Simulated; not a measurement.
# C2H6GaN: the cost of one run

Program: the Python package of the program. Level of theory: PBE0/def2-SVPD. These are calculated values, not measurements.

## Step 1: The system

Bond lengths: C1–C2 1.410 Å, C2–N3 1.132 Å, N3–Ga4 1.924 Å, C1–H5 1.155 Å, C1–H6 1.134 Å, C1–H7 1.089 Å, Ga4–H8 1.609 Å, Ga4–H9 1.680 Å, Ga4–H10 1.537 Å. Angles: C1–C2–N3 178.6°, C2–C1–H5 110.2°, C2–C1–H6 112.7°, C2–C1–H7 113.1°, H5–C1–H6 104.4°, H5–C1–H7 106.9°, H6–C1–H7 109.1°, C2–N3–Ga4 176.2°, N3–Ga4–H8 107.3°, N3–Ga4–H9 107.0°, N3–Ga4–H10 112.8°, H8–Ga4–H9 108.2°, H8–Ga4–H10 111.1°, H9–Ga4–H10 110.2°.

The script holds or builds the structure itself.

## Step 2: The code

The input, run_ip.py:

```python
"""Vertical ionisation energy of C2H6GaN."""

import dft
from ase import Atoms


def single_point(molecule, charge=0, unpaired=0):
    calc = molecule.calculation().basis(gaussian="def2-SVPD").functional("pbe0")
    if charge:
        calc = calc.charge(charge)
    if unpaired:
        calc = calc.spin("collinear", total=unpaired)
    return calc.run().report["free_energy_ev"]

atoms = Atoms(["C", "C", "N", "Ga", "H", "H", "H", "H", "H", "H"], positions=[
    (-1.0174, 0.9669, -1.7006),
    (-0.3826, 0.3481, -0.6038),
    (0.1318, -0.1703, 0.2607),
    (1.1161, -1.0052, 1.688),
    (-2.0282, 1.4207, -1.3727),
    (-0.4312, 1.849, -2.1051),
    (-1.2305, 0.2778, -2.516),
    (0.8815, -2.5923, 1.565),
    (0.4291, -0.4831, 3.129),
    (2.6146, -0.6627, 1.6583),
])
molecule = dft.Crystal.molecule_from_ase(atoms)

# delta-SCF style differences, no relaxation
parent = single_point(molecule, 0, 0)
cation = single_point(molecule, 1, 1)
print(f"E(N)   = {parent:.5f} eV")
print(f"E(N-1) = {cation:.5f} eV  (1 unpaired)")
print(f"vertical ionisation energy {cation - parent:.3f} eV")
```

## Step 3: The run

On the command line:

```console
> python run_ip.py
```

Q: Estimate wall time and peak memory on 1 thread of AMD EPYC 7R43 (Zen 3), shared host.

About 26 s, with a peak of 0.53 GiB.
